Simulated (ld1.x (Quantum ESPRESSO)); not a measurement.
# Lu: generating and testing an ultrasoft potential, part 2 of 2

Do these settings give a usable potential? It is generated, then checked for transferability, scattering, ghosts and hardness.

ld1.x (Quantum ESPRESSO) 7.5; PBE, scalar-relativistic. Earlier steps stand in the parts before.

### 3 Configuration tests

The input, Lu.test.in:

```
 &input
   title='Lu', zed=71., rel=1, dft='PBE', iswitch=2,
   config='[Xe] 4f14 5d1 6s2 6p0'
 /
 &test
   file_pseudo='Lu.UPF', nconf=8,
   configts(1)='4f14 5s2 5p6 5d1 6s2 6p0',
   configts(2)='4f14 5s2 5p6 5d1 6s1 6p0',
   configts(3)='4f14 5s2 5p6 5d1 6s0 6p0',
   configts(4)='4f14 5s2 5p6 5d0 6s0 6p0',
   configts(5)='4f14 5s2 5p5 5d1 6s2 6p0',
   configts(6)='4f14 5s2 5p6 5d0 6s2 6p1',
   configts(7)='4f14 5s2 5p6 5d1 6s1 6p1',
   configts(8)='4f14 5s2 5p6 5d2 6s0 6p0'
 /
```

Command:

```
$ ld1.x < Lu.test.in > Lu.test.out
```

Lu.test.out, the pseudopotential blocks, each with the warnings that came before it:

```text
     ---------------------- Testing the pseudopotential ----------------------

     Lu
     scalar relativistic calculation

     atomic number is 71.00   valence charge is 25.00
     dft =PBE   lsd =0 sic =0 latt =0  beta=0.20 tr2=1.0E-14
     mesh =1271 r(mesh) = 100.71756 xmin = -7.00 dx = 0.01250

     n l     nl             e AE (Ry)        e PS (Ry)    De AE-PS (Ry)
     4 3     4F   1(14.00)       -0.70733       -0.70724       -0.00009
     1 0     5S   1( 2.00)       -4.48772       -4.48764       -0.00007
     2 1     5P   1( 6.00)       -2.32704       -2.32699       -0.00006
     3 2     5D   1( 1.00)       -0.12857       -0.12855       -0.00002
     2 0     6S   1( 2.00)       -0.34244       -0.34243       -0.00001
     3 1     6P   1( 0.00)       -0.09884       -0.09884       -0.00000

     eps = 5.0E-15  iter =  6

     Etot =  -29126.697660 Ry,  -14563.348830 Ha, -396288.910042 eV
     Etotps =  -632.035943 Ry,    -316.017972 Ha,   -8599.287083 eV

     Ekin =     197.720702 Ry,      98.860351 Ha,    2690.127191 eV
     Encl =   -1133.418062 Ry,    -566.709031 Ha,  -15420.938332 eV
     Ehrt =     538.066846 Ry,     269.033423 Ha,    7320.772381 eV
     Ecxc =    -139.763583 Ry,     -69.881791 Ha,   -1901.580419 eV
     (Ecc =     -68.485920 Ry,     -34.242960 Ha,    -931.798417 eV)
     Epseu=     -94.641845 Ry,     -47.320923 Ha,   -1287.667905 eV

     ---------------------- End of pseudopotential test ----------------------

     Warning: n=4, l=3 expected 0 nodes, found 1
     ---------------------- Testing the pseudopotential ----------------------

     Lu
     [...]
     n l     nl             e AE (Ry)        e PS (Ry)    De AE-PS (Ry)
     4 3     4F   1(14.00)       -1.20018       -1.20163        0.00145
     1 0     5S   1( 2.00)       -4.98116       -4.98487        0.00371
     2 1     5P   1( 6.00)       -2.82057       -2.82357        0.00300
     3 2     5D   1( 1.00)       -0.57837       -0.57963        0.00126
     2 0     6S   1( 1.00)       -0.75043       -0.75099        0.00056
     3 1     6P   1( 0.00)       -0.44222       -0.44261        0.00040

     eps = 8.0E-15  iter = 12

     Etot =  -29126.156336 Ry,  -14563.078168 Ha, -396281.544964 eV
     Etotps =  -631.494242 Ry,    -315.747121 Ha,   -8591.916864 eV
     dEtot_ae =       0.541323 Ry
     dEtot_ps =       0.541701 Ry,   Delta E=      -0.000378 Ry

     [...]
     ---------------------- End of pseudopotential test ----------------------

     ---------------------- Testing the pseudopotential ----------------------

     Lu
     [...]
     n l     nl             e AE (Ry)        e PS (Ry)    De AE-PS (Ry)
     4 3     4F   1(14.00)       -1.78679       -1.78686        0.00006
     1 0     5S   1( 2.00)       -5.56918       -5.57733        0.00815  !
     2 1     5P   1( 6.00)       -3.40536       -3.41214        0.00678  !
     3 2     5D   1( 1.00)       -1.10711       -1.10954        0.00243
     2 0     6S   1( 0.00)       -1.21097       -1.21329        0.00233
     3 1     6P   1( 0.00)       -0.83773       -0.84081        0.00309

     eps = 2.9E-15  iter =  9

     Etot =  -29125.180370 Ry,  -14562.590185 Ha, -396268.266270 eV
     Etotps =  -630.516586 Ry,    -315.258293 Ha,   -8578.615180 eV
     dEtot_ae =       1.517289 Ry
     dEtot_ps =       1.519357 Ry,   Delta E=      -0.002068 Ry

     [...]
     ---------------------- End of pseudopotential test ----------------------

     ---------------------- Testing the pseudopotential ----------------------

     Lu
     [...]
     n l     nl             e AE (Ry)        e PS (Ry)    De AE-PS (Ry)
     4 3     4F   1(14.00)       -2.66105       -2.62301       -0.03804  !
     1 0     5S   1( 2.00)       -6.44622       -6.43375       -0.01246  !
     2 1     5P   1( 6.00)       -4.26010       -4.24951       -0.01059  !
     3 2     5D   1( 0.00)       -1.84397       -1.82862       -0.01535  !
     2 0     6S   1( 0.00)       -1.80314       -1.80135       -0.00179
     3 1     6P   1( 0.00)       -1.33444       -1.34822        0.01378  !

     eps = 9.6E-15  iter =  9

     Etot =  -29123.713530 Ry,  -14561.856765 Ha, -396248.308892 eV
     Etotps =  -629.054310 Ry,    -314.527155 Ha,   -8558.719894 eV
     dEtot_ae =       2.984130 Ry
     dEtot_ps =       2.981633 Ry,   Delta E=       0.002496 Ry

     [...]
     ---------------------- End of pseudopotential test ----------------------

     ---------------------- Testing the pseudopotential ----------------------

     Lu
     [...]
     n l     nl             e AE (Ry)        e PS (Ry)    De AE-PS (Ry)
     4 3     4F   1(14.00)       -1.59787       -1.59889        0.00102
     1 0     5S   1( 2.00)       -5.35678       -5.37081        0.01404  !
     2 1     5P   1( 5.00)       -3.15549       -3.16587        0.01038  !
     3 2     5D   1( 1.00)       -0.77506       -0.76800       -0.00706  !
     2 0     6S   1( 2.00)       -0.85742       -0.85987        0.00245
     3 1     6P   1( 0.00)       -0.50432       -0.50724        0.00292

     eps = 8.0E-15  iter = 15

     Etot =  -29123.975205 Ry,  -14561.987603 Ha, -396251.869165 eV
     Etotps =  -629.305460 Ry,    -314.652730 Ha,   -8562.136969 eV
     dEtot_ae =       2.722454 Ry
     dEtot_ps =       2.730483 Ry,   Delta E=      -0.008029 Ry

     [...]
     ---------------------- End of pseudopotential test ----------------------

     ---------------------- Testing the pseudopotential ----------------------

     Lu
     [...]
     n l     nl             e AE (Ry)        e PS (Ry)    De AE-PS (Ry)
     4 3     4F   1(14.00)       -0.93694       -0.93136       -0.00557  !
     1 0     5S   1( 2.00)       -4.72243       -4.70980       -0.01263  !
     2 1     5P   1( 6.00)       -2.55060       -2.53971       -0.01089  !
     3 2     5D   1( 0.00)       -0.27421       -0.26714       -0.00707  !
     2 0     6S   1( 2.00)       -0.44073       -0.44003       -0.00070
     3 1     6P   1( 1.00)       -0.15989       -0.16009        0.00020

     eps = 9.4E-15  iter = 14

     Etot =  -29126.628066 Ry,  -14563.314033 Ha, -396287.963167 eV
     Etotps =  -631.969342 Ry,    -315.984671 Ha,   -8598.380931 eV
     dEtot_ae =       0.069594 Ry
     dEtot_ps =       0.066601 Ry,   Delta E=       0.002993 Ry

     [...]
     ---------------------- End of pseudopotential test ----------------------

     ---------------------- Testing the pseudopotential ----------------------

     Lu
     [...]
     n l     nl             e AE (Ry)        e PS (Ry)    De AE-PS (Ry)
     4 3     4F   1(14.00)       -0.81398       -0.82708        0.01310  !
     1 0     5S   1( 2.00)       -4.59557       -4.59809        0.00252
     2 1     5P   1( 6.00)       -2.43415       -2.43579        0.00164
     3 2     5D   1( 1.00)       -0.20902       -0.20895       -0.00007
     2 0     6S   1( 1.00)       -0.40451       -0.40492        0.00041
     3 1     6P   1( 1.00)       -0.14565       -0.14551       -0.00014

     eps = 6.4E-15  iter = 13

     Etot =  -29126.446353 Ry,  -14563.223176 Ha, -396285.490839 eV
     Etotps =  -631.784319 Ry,    -315.892159 Ha,   -8595.863559 eV
     dEtot_ae =       0.251307 Ry
     dEtot_ps =       0.251624 Ry,   Delta E=      -0.000318 Ry

     [...]
     ---------------------- End of pseudopotential test ----------------------

     ---------------------- Testing the pseudopotential ----------------------

     Lu
     [...]
     n l     nl             e AE (Ry)        e PS (Ry)    De AE-PS (Ry)
     4 3     4F   1(14.00)       -1.07155       -1.08867        0.01713  !
     1 0     5S   1( 2.00)       -4.84799       -4.85973        0.01174  !
     2 1     5P   1( 6.00)       -2.69642       -2.70503        0.00861  !
     3 2     5D   1( 2.00)       -0.50032       -0.50322        0.00290
     2 0     6S   1( 0.00)       -0.69895       -0.69818       -0.00076
     3 1     6P   1( 0.00)       -0.40959       -0.40768       -0.00191

     eps = 6.7E-15  iter = 14

     Etot =  -29125.970615 Ry,  -14562.985308 Ha, -396279.018100 eV
     Etotps =  -631.310673 Ry,    -315.655336 Ha,   -8589.419279 eV
     dEtot_ae =       0.727044 Ry
     dEtot_ps =       0.725270 Ry,   Delta E=       0.001774 Ry

     [...]
     ---------------------- End of pseudopotential test ----------------------
```

Excitation and ionisation energies from 4f14 5s2 5p6 5d1 6s2 6p0, with the error of the potential. A star marks tests that logged a warning.

| valence configuration | charge | ΔE all-electron (eV) | error AE − PS (meV) |
| --- | --- | --- | --- |
| 4f14 5s2 5p6 5d1 6s1 6p0 * | +1 | 7.365 | -5.1 |
| 4f14 5s2 5p6 5d1 6s0 6p0 | +2 | 20.644 | -28 |
| 4f14 5s2 5p6 5d0 6s0 6p0 | +3 | 40.601 | +34 |
| 4f14 5s2 5p5 5d1 6s2 6p0 | +1 | 37.041 | -109 |
| 4f14 5s2 5p6 5d0 6s2 6p1 | 0 | 0.947 | +41 |
| 4f14 5s2 5p6 5d1 6s1 6p1 | 0 | 3.419 | -4.3 |
| 4f14 5s2 5p6 5d2 6s0 6p0 | +1 | 9.892 | +24 |

### 4 Does it scatter like the atom?

Taken from the files of the generation run. The phase is arctan(r·u′/u) with u = r·R, unwrapped, with energies in Ry. A pole is an energy at which the radial function vanishes at the test radius. The pseudo phase is shifted by a multiple of π to meet the all-electron one at the reference energy. Levels narrower than the energy grid can be missing from the poles. Left out: s, where the overlap operator is not positive , so their phases aren't trusted. The last column is the largest difference on the grid between −1 and +1 Ry.

| channel | radius (bohr) | reference (Ry) | poles AE | poles PS | window around the reference with phases within 0.05 rad (Ry) | largest difference near zero (rad) |
| --- | --- | --- | --- | --- | --- | --- |
| p | 3.51 | -0.10 | -2.31, 1.65 | -2.31, 1.51, 3.94 | below 1.9 | 0.010 |
| d | 3.51 | -0.13 | 0.20, 3.48 | 0.20, 3.54 | below 1.0 | 0.028 |
| f | 3.51 | -0.71 | -0.71, 2.40 | -0.71, 2.41 | below 3.8 | 0.000 |

Phases (rad) along the scan:

| E (Ry) | d AE | d PS | f AE | f PS |
| --- | --- | --- | --- | --- |
| -6.00 | 1.454 | 1.454 | 1.459 | 1.459 |
| -5.48 | 1.448 | 1.449 | 1.454 | 1.454 |
| -4.96 | 1.442 | 1.442 | 1.449 | 1.449 |
| -4.44 | 1.435 | 1.435 | 1.443 | 1.443 |
| -3.92 | 1.425 | 1.426 | 1.435 | 1.435 |
| -3.40 | 1.415 | 1.415 | 1.427 | 1.427 |
| -2.88 | 1.400 | 1.401 | 1.416 | 1.416 |
| -2.36 | 1.382 | 1.383 | 1.403 | 1.403 |
| -1.84 | 1.355 | 1.356 | 1.386 | 1.386 |
| -1.32 | 1.310 | 1.312 | 1.362 | 1.362 |
| -0.80 | 1.209 | 1.213 | 1.315 | 1.315 |
| -0.28 | 0.466 | 0.474 | -1.864 | -1.864 |
| 0.24 | -1.604 | -1.595 | -1.980 | -1.980 |
| 0.76 | -1.851 | -1.823 | -2.353 | -2.353 |
| 1.28 | -2.327 | -2.175 | -3.922 | -3.921 |
| 1.80 | -4.021 | -3.753 | -4.528 | -4.527 |
| 2.32 | -4.495 | -4.449 | -4.694 | -4.693 |
| 2.84 | -4.628 | -4.612 | -4.799 | -4.796 |
| 3.36 | -4.699 | -4.692 | -4.934 | -4.925 |
| 3.88 | -4.753 | -4.749 | -5.409 | -5.335 |
| 4.40 | -4.807 | -4.806 | -7.326 | -7.236 |
| 4.92 | -4.886 | -4.886 | -7.673 | -7.650 |

### 5 Plane-wave convergence, by spherical Bessel functions

A separate test, outside the generator: the pseudo-atom's Hamiltonian at the reference potential is diagonalised in spherical Bessel functions j_l(qr) that vanish at 20 bohr, with q² up to the cutoff.

No cutoffs are read. The overlap operator is not positive in s (lowest eigenvalue -1.987), so the test is not defined there. The ghost test is not conclusive.

### 6 Results

The summary covers parts 1 to 2.

| quantity | value |
| --- | --- |
| cutoffs | not determined |
| bound ghosts | not determined |
| largest test error (AE − PS) | -109 meV, for 4f14 5s2 5p5 5d1 6s2 6p0 |
| largest phase difference near zero energy, channels read | 0.028 rad |
| lowest eigenvalue of the overlap (Bessel basis) | -1.987 (s) |
| density cutoff estimated by the generator | 635 Ry |

In words: The overlap operator is not positive definite in s, so a plane-wave run would break down once the basis is large enough. By total energies transferability is fair for so large an energy: the largest error is 109 meV on 37.0 eV, for 4f14 5s2 5p5 5d1 6s2 6p0. No cutoffs are read. Ghosts could not be judged. Near zero energy the phases of the channels with partial waves that could be evaluated agree within 0.028 rad. All of this concerns the isolated atom, not yet a solid.

The calculation behind this needed 3.2 s of wall time on one thread of Arm Neoverse V1. The machine was shared with other jobs, which can slow a run.
